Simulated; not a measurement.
**SiF4+ (doublet): geometry and frequencies at several levels**

Aim: geometry and frequencies at several levels, for SiF4+ (doublet), with the cost of each level. Charge +1. Spin multiplicity 2.

Computed with an electronic-structure code (the levels named in each step, unless a step's input says otherwise).

## (1) The structure to begin with

Bond lengths: F1–Si2 1.576 Å, Si2–F3 1.576 Å, Si2–F4 1.576 Å, Si2–F5 1.576 Å. Angles: F1–Si2–F3 109.6°, F1–Si2–F4 109.5°, F1–Si2–F5 109.4°, F3–Si2–F4 109.4°, F3–Si2–F5 109.5°, F4–Si2–F5 109.5°.

Coordinates:

```xyz
5

F     1.5458   -0.1616    0.2628
Si   -0.0001    0.0001    0.0000
F    -0.3171    1.4964   -0.3804
F    -0.7979   -0.3893    1.3025
F    -0.4312   -0.9460   -1.1848
```

## (2) A rough first relaxation, PBE-D4/def2-SVP

This run stands in another session on the same molecule. It ended at:

```xyz
5

F     1.5768   -0.2271    0.2826
Si   -0.0002    0.0000    0.0000
F    -0.3866    1.5204   -0.3965
F    -0.7882   -0.3537    1.3682
F    -0.4024   -0.9398   -1.2542
```

## (3) Relaxation, HF/STO-3G

Input file input.yaml:

```yaml
crystal:
  periodic: [false, false, false]
  atoms:
    - { symbol: F, position_ang: [1.57678979, -0.22711806, 0.28258448] }
    - { symbol: Si, position_ang: [-0.00015858, 1.752e-05, -9.1e-07] }
    - { symbol: F, position_ang: [-0.38655304, 1.52036597, -0.3965494] }
    - { symbol: F, position_ang: [-0.7882087, -0.35370639, 1.36820204] }
    - { symbol: F, position_ang: [-0.40239947, -0.93982904, -1.25421619] }
magnetization:
  spin_polarized: true
  initial_magnetization: 1
total_charge: 1
basis:
  gaussian: { orbitals: STO-3G }
hamiltonian:
  xc: hf
relax:
  f_tol: 0.002
  max_steps: 150
```

On the command line:

```
dft run input.yaml --threads 2 --pin off --max-ram 5120MiB --backend cpu --events-out ev --progress --plain --runs-dir out
```

The program printed, shortened:

```text
Warning: RAYON_NUM_THREADS=2 ignored (pool sized by the plan → 2); use --threads N
[...]
Functional definition: HF
[...]
425 factors; integrals over basis functions are off by at most 4.3e-6 eV
[...]
mean field -18435.50619738 eV, -677.4923567186 hartree, gradient 1.0e-6 eV, S^2 0.753055; 3 other end points of the search recorded, 0 dependent functions left out
[...]
reference -18435.50619738 eV, -677.4923567186 hartree; 25, 24 occupied and 4, 5 virtual orbitals, 425 factors
relax step   1: F+E_penalty+E_count = -18435.50619738 eV  Δ(F+E_penalty+E_count) = +0.000e0 eV  max|allowed force component| = 1.091e1 eV/Å  Δτ_max = 0.0000 Å  (560 SCF iters, accepted)
[...]
relax step   3: F+E_penalty+E_count = -18437.03746952 eV  Δ(F+E_penalty+E_count) = -7.584e-1 eV  max|allowed force component| = 1.336e0 eV/Å  Δτ_max = 0.1790 Å  (167 SCF iters, accepted)
[...]
relax step   5: F+E_penalty+E_count = -18437.09329997 eV  Δ(F+E_penalty+E_count) = -8.197e-3 eV  max|allowed force component| = 8.461e-2 eV/Å  Δτ_max = 0.0314 Å  (83 SCF iters, accepted)
[...]
relax step   7: F+E_penalty+E_count = -18437.09364693 eV  Δ(F+E_penalty+E_count) = +1.470e-5 eV  max|allowed force component| = 8.221e-2 eV/Å  Δτ_max = 0.0049 Å  (86 SCF iters, rejected (line search))
[...]
relax step   9: F+E_penalty+E_count = -18437.09372928 eV  Δ(F+E_penalty+E_count) = -3.294e-6 eV  max|allowed force component| = 2.118e-3 eV/Å  Δτ_max = 0.0004 Å  (84 SCF iters, accepted)
[...]
relax step  10: F+E_penalty+E_count = -18437.09356155 eV  Δ(F+E_penalty+E_count) = +1.677e-4 eV  max|allowed force component| = 2.663e-2 eV/Å  Δτ_max = 0.0078 Å  (116 SCF iters, rejected (line search))
[...]
relax step  11: F+E_penalty+E_count = -18437.09373063 eV  Δ(F+E_penalty+E_count) = -1.344e-6 eV  max|allowed force component| = 3.474e-4 eV/Å  Δτ_max = 0.0005 Å  (89 SCF iters, accepted)
425 factors; integrals over basis functions are off by at most 5.0e-6 eV
[...]
mean field -18437.09373063 eV, -677.5506974896 hartree, gradient 6.9e-6 eV, S^2 0.751369; 4 other end points of the search recorded, 0 dependent functions left out
[...]
reference -18437.09373063 eV, -677.5506974896 hartree; 25, 24 occupied and 4, 5 virtual orbitals, 425 factors
Total energy: -18437.09373063 eV, -677.5506974896 hartree
Atom 0 at     1.629157    -0.181623     0.280131 Å, force    -0.000105     0.000018    -0.000040 eV/Å
Atom 1 at    -0.291506     0.032905    -0.050201 Å, force    -0.000094     0.000347    -0.000079 eV/Å
Atom 2 at    -0.253752     1.561631    -0.386270 Å, force     0.000077    -0.000272     0.000090 eV/Å
Atom 3 at    -0.734373    -0.414678     1.384358 Å, force     0.000041    -0.000021     0.000058 eV/Å
Atom 4 at    -0.350056    -0.998505    -1.227997 Å, force     0.000081    -0.000071    -0.000030 eV/Å
Dipole moment:     0.210733    -0.022477     0.036018 e Å
```

It took 5.2 s on 2 threads of Arm Neoverse V2, shared host; peak memory 0.11 GiB.

The steps of the relaxation:

```
step  energy from step 1 (eV)  largest force component (eV/Å)
   1                   0.0000                         10.9059
   2                  -0.7728                          7.0439
   3                  -1.5313                          1.3361
   4                  -1.5789                          0.2928
   5                  -1.5871                          0.0846
   6                  -1.5875                          0.0233
   7                  -1.5875                          0.0822
   8                  -1.5875                          0.0063
   9                  -1.5875                          0.0021
  10                  -1.5874                          0.0266
  11                  -1.5875                          0.0003
```

Step 1 is the start. Steps 7, 10 were tried and not accepted.

Before: Bond lengths: F1–Si2 1.618 Å, Si2–F3 1.618 Å, Si2–F4 1.618 Å, Si2–F5 1.618 Å. Angles: F1–Si2–F3 114.0°, F1–Si2–F4 107.2°, F1–Si2–F5 107.2°, F3–Si2–F4 107.2°, F3–Si2–F5 107.2°, F4–Si2–F5 114.0°.

After: Bond lengths: F1–Si2 1.961 Å, Si2–F3 1.566 Å, Si2–F4 1.567 Å, Si2–F5 1.567 Å. Angles: F1–Si2–F3 96.9°, F1–Si2–F4 95.2°, F1–Si2–F5 95.2°, F3–Si2–F4 118.8°, F3–Si2–F5 118.8°, F4–Si2–F5 119.3°.

## (4) Frequencies, HF/STO-3G

Input file input.yaml:

```yaml
crystal:
  periodic: [false, false, false]
  atoms:
    - { symbol: F, position_ang: [1.6291572, -0.18162334, 0.28013103] }
    - { symbol: Si, position_ang: [-0.29150563, 0.03290536, -0.05020144] }
    - { symbol: F, position_ang: [-0.25375192, 1.56163126, -0.38627038] }
    - { symbol: F, position_ang: [-0.73437326, -0.41467798, 1.38435775] }
    - { symbol: F, position_ang: [-0.35005639, -0.9985053, -1.22799695] }
magnetization:
  spin_polarized: true
  initial_magnetization: 1
total_charge: 1
basis:
  gaussian: { orbitals: STO-3G }
hamiltonian:
  xc: hf
phonons: {}
```

On the command line:

```
dft run input.yaml --threads 2 --pin off --max-ram 5120MiB --backend cpu --events-out ev --progress --plain --runs-dir out
```

The program printed, shortened:

```text
Warning: RAYON_NUM_THREADS=2 ignored (pool sized by the plan → 2); use --threads N
[...]
[... 1 set-up line as earlier in the session ...]
[...]
419 factors; integrals over basis functions are off by at most 7.6e-6 eV
[...]
mean field -18437.09372772 eV, -677.5506973829 hartree, gradient 5.2e-6 eV, S^2 0.751369; 3 other end points of the search recorded, 0 dependent functions left out
[...]
reference -18437.09372772 eV, -677.5506973829 hartree; 25, 24 occupied and 4, 5 virtual orbitals, 419 factors
[...]
419 factors; integrals over basis functions are off by at most 7.6e-6 eV
mean field -18437.09369578 eV, -677.5506962088 hartree, gradient 9.9e-7 eV, S^2 0.751371; 0 other end points of the search recorded, 0 dependent functions left out
[...]
reference -18437.09369578 eV, -677.5506962088 hartree; 25, 24 occupied and 4, 5 virtual orbitals, 419 factors
[...]
419 factors; integrals over basis functions are off by at most 7.7e-6 eV
[...]
mean field -18437.09364874 eV, -677.5506944803 hartree, gradient 1.3e-6 eV, S^2 0.751371; 0 other end points of the search recorded, 0 dependent functions left out
[...]
reference -18437.09364874 eV, -677.5506944803 hartree; 25, 24 occupied and 4, 5 virtual orbitals, 419 factors
WARN: phonons: modes at or below zero, which the zero-point energy, F, S and C_V leave out: 1, the lowest at -66.13 cm⁻¹. A minimum has none, and a first-order saddle one
Total energy: -18437.09372772 eV, -677.5506973829 hartree
Atom 0 at     1.629157    -0.181623     0.280131 Å, force    -0.000105    -0.000003    -0.000032 eV/Å
Atom 1 at    -0.291506     0.032905    -0.050201 Å, force    -0.000159     0.000376    -0.000062 eV/Å
Atom 2 at    -0.253752     1.561631    -0.386270 Å, force     0.000076    -0.000270     0.000100 eV/Å
Atom 3 at    -0.734373    -0.414678     1.384358 Å, force     0.000082    -0.000010     0.000032 eV/Å
Atom 4 at    -0.350056    -0.998505    -1.227997 Å, force     0.000106    -0.000092    -0.000038 eV/Å
Dipole moment:     0.210733    -0.022477     0.036017 e Å
Vibrations: -66.13 182.56 289.38 290.54 295.74 496.96 775.63 1128.89 1140.85 cm⁻¹, zero-point energy 0.285197 eV
```

It took 6.1 s on 2 threads of Arm Neoverse V2, shared host; peak memory 0.091 GiB.

Harmonic frequencies (cm⁻¹; negative: imaginary): -66, 183, 289, 291, 296, 497, 776, 1129, 1141.

## (5) Relaxation, HF/6-31G*

Input file input.yaml:

```yaml
crystal:
  periodic: [false, false, false]
  atoms:
    - { symbol: F, position_ang: [1.57678979, -0.22711806, 0.28258448] }
    - { symbol: Si, position_ang: [-0.00015858, 1.752e-05, -9.1e-07] }
    - { symbol: F, position_ang: [-0.38655304, 1.52036597, -0.3965494] }
    - { symbol: F, position_ang: [-0.7882087, -0.35370639, 1.36820204] }
    - { symbol: F, position_ang: [-0.40239947, -0.93982904, -1.25421619] }
magnetization:
  spin_polarized: true
  initial_magnetization: 1
total_charge: 1
basis:
  gaussian: { orbitals: "6-31G*" }
hamiltonian:
  xc: hf
relax:
  f_tol: 0.002
  max_steps: 150
```

On the command line:

```
dft run input.yaml --threads 2 --pin off --max-ram 5120MiB --backend cpu --events-out ev --progress --plain --runs-dir out
```

The program printed, shortened:

```text
Warning: RAYON_NUM_THREADS=2 ignored (pool sized by the plan → 2); use --threads N
[...]
[... 1 set-up line as earlier in the session ...]
[...]
714 factors; integrals over basis functions are off by at most 2.8e-4 eV
[...]
mean field -18677.14378980 eV, -686.3723744524 hartree, gradient 2.7e-6 eV, S^2 0.754215; 7 other end points of the search recorded, 0 dependent functions left out
[...]
reference -18677.14378980 eV, -686.3723744524 hartree; 25, 24 occupied and 54, 55 virtual orbitals, 714 factors
relax step   1: F+E_penalty+E_count = -18677.14378980 eV  Δ(F+E_penalty+E_count) = +0.000e0 eV  max|allowed force component| = 1.256e1 eV/Å  Δτ_max = 0.0000 Å  (696 SCF iters, accepted)
[...]
relax step   7: F+E_penalty+E_count = -18679.16848374 eV  Δ(F+E_penalty+E_count) = -1.454e-4 eV  max|allowed force component| = 3.670e-2 eV/Å  Δτ_max = 0.0069 Å  (83 SCF iters, accepted)
[...]
714 factors; integrals over basis functions are off by at most 4.1e-4 eV
[...]
mean field -18679.16916659 eV, -686.4468056767 hartree, gradient 1.4e-8 eV, S^2 0.753936; 4 other end points of the search recorded, 0 dependent functions left out
[...]
reference -18679.16916659 eV, -686.4468056767 hartree; 25, 24 occupied and 54, 55 virtual orbitals, 714 factors
Total energy: -18679.16916659 eV, -686.4468056767 hartree
Atom 0 at     1.662827    -0.199953     0.253899 Å, force     0.001019    -0.000043     0.000492 eV/Å
Atom 1 at    -0.305767     0.038187    -0.044959 Å, force     0.000951     0.000876     0.000879 eV/Å
Atom 2 at    -0.266980     1.522275    -0.366965 Å, force    -0.000611    -0.000358    -0.000390 eV/Å
Atom 3 at    -0.758354    -0.390991     1.340202 Å, force    -0.000317    -0.000283    -0.000627 eV/Å
Atom 4 at    -0.332255    -0.969788    -1.182158 Å, force    -0.001042    -0.000192    -0.000355 eV/Å
Dipole moment:     0.198571    -0.020421     0.034239 e Å
```

Wall time 33 s (2 threads of Arm Neoverse V2, shared host); peak memory 0.2 GiB.

Relaxation path:

| step | E - E(step 1) (eV) | largest force component (eV/Å) |
| --- | --- | --- |
| 1 | 0.0000 | 12.5575 |
| 2 | -1.0805 | 7.7749 |
| 3 | -1.8962 | 1.8920 |
| 4 | -2.0086 | 0.4450 |
| 5 | -2.0234 | 0.1189 |
| 6 | -2.0245 | 0.0615 |
| 7 | -2.0247 | 0.0367 |
| 8 | -2.0233 | 0.0652 |
| 9 | -2.0249 | 0.0204 |
| 10 | -2.0249 | 0.0056 |
| 11 | -2.0249 | 0.0036 |
| 12 | -2.0249 | 0.0012 |
| 13 | -2.0249 | 0.0011 |
| 14 | -2.0249 | 0.0015 |
| 15 | -2.0249 | 0.0019 |
| 16 | -2.0249 | 0.0024 |
| 17 | -2.0249 | 0.0032 |
| 18 | -2.0249 | 0.0077 |
| 19 | -2.0249 | 0.0115 |
| 20 | -2.0250 | 0.0190 |
| 21 | -2.0251 | 0.0202 |
| 22 | -2.0253 | 0.0478 |
| 23 | -2.0254 | 0.0061 |
| 24 | -2.0254 | 0.0010 |

Step 1 is the start. Step 8 was tried and not accepted.

Before: Bond lengths: F1–Si2 1.618 Å, Si2–F3 1.618 Å, Si2–F4 1.618 Å, Si2–F5 1.618 Å. Angles: F1–Si2–F3 114.0°, F1–Si2–F4 107.2°, F1–Si2–F5 107.2°, F3–Si2–F4 107.2°, F3–Si2–F5 107.2°, F4–Si2–F5 114.0°.

After: Bond lengths: F1–Si2 2.005 Å, Si2–F3 1.519 Å, Si2–F4 1.519 Å, Si2–F5 1.520 Å. Angles: F1–Si2–F3 97.0°, F1–Si2–F4 97.1°, F1–Si2–F5 92.9°, F3–Si2–F4 118.5°, F3–Si2–F5 119.3°, F4–Si2–F5 119.3°.

## (6) Frequencies, HF/6-31G*

Input file input.yaml:

```yaml
crystal:
  periodic: [false, false, false]
  atoms:
    - { symbol: F, position_ang: [1.66282655, -0.19995348, 0.25389926] }
    - { symbol: Si, position_ang: [-0.30576656, 0.03818706, -0.04495919] }
    - { symbol: F, position_ang: [-0.26698027, 1.52227505, -0.36696458] }
    - { symbol: F, position_ang: [-0.75835426, -0.3909905, 1.34020203] }
    - { symbol: F, position_ang: [-0.33225546, -0.96978813, -1.18215751] }
magnetization:
  spin_polarized: true
  initial_magnetization: 1
total_charge: 1
basis:
  gaussian: { orbitals: "6-31G*" }
hamiltonian:
  xc: hf
phonons: {}
```

On the command line:

```
dft run input.yaml --threads 2 --pin off --max-ram 5120MiB --backend cpu --events-out ev --progress --plain --runs-dir out
```

The program printed, shortened:

```text
Warning: RAYON_NUM_THREADS=2 ignored (pool sized by the plan → 2); use --threads N
[...]
[... 1 set-up line as earlier in the session ...]
[...]
714 factors; integrals over basis functions are off by at most 1.8e-4 eV
[...]
mean field -18679.16915929 eV, -686.4468054082 hartree, gradient 3.5e-8 eV, S^2 0.753936; 3 other end points of the search recorded, 0 dependent functions left out
[...]
reference -18679.16915929 eV, -686.4468054082 hartree; 25, 24 occupied and 54, 55 virtual orbitals, 714 factors
[...]
714 factors; integrals over basis functions are off by at most 1.8e-4 eV
[...]
mean field -18679.16914501 eV, -686.4468048834 hartree, gradient 3.8e-6 eV, S^2 0.753938; 0 other end points of the search recorded, 0 dependent functions left out
[...]
reference -18679.16914501 eV, -686.4468048834 hartree; 25, 24 occupied and 54, 55 virtual orbitals, 714 factors
[...]
714 factors; integrals over basis functions are off by at most 1.8e-4 eV
[...]
714 factors; integrals over basis functions are off by at most 1.8e-4 eV
mean field -18679.16905835 eV, -686.4468016988 hartree, gradient 2.5e-6 eV, S^2 0.753937; 0 other end points of the search recorded, 0 dependent functions left out
[...]
reference -18679.16905835 eV, -686.4468016988 hartree; 25, 24 occupied and 54, 55 virtual orbitals, 714 factors
Total energy: -18679.16915929 eV, -686.4468054082 hartree
Atom 0 at     1.662827    -0.199953     0.253899 Å, force     0.000994    -0.000070     0.000454 eV/Å
Atom 1 at    -0.305767     0.038187    -0.044959 Å, force     0.000920     0.000892     0.000891 eV/Å
Atom 2 at    -0.266980     1.522275    -0.366965 Å, force    -0.000609    -0.000313    -0.000392 eV/Å
Atom 3 at    -0.758354    -0.390991     1.340202 Å, force    -0.000327    -0.000288    -0.000583 eV/Å
Atom 4 at    -0.332255    -0.969788    -1.182158 Å, force    -0.000978    -0.000221    -0.000369 eV/Å
Dipole moment:     0.198571    -0.020420     0.034239 e Å
Vibrations: 90.82 171.22 304.26 340.80 342.29 406.62 910.75 1255.58 1256.84 cm⁻¹, zero-point energy 0.314869 eV
```

Run time: 17 s. Hardware: 2 threads of Arm Neoverse V2, shared host; peak memory 0.18 GiB.

Harmonic frequencies (cm⁻¹; negative: imaginary): 91, 171, 304, 341, 342, 407, 911, 1256, 1257.

[end of part 1 of 2]
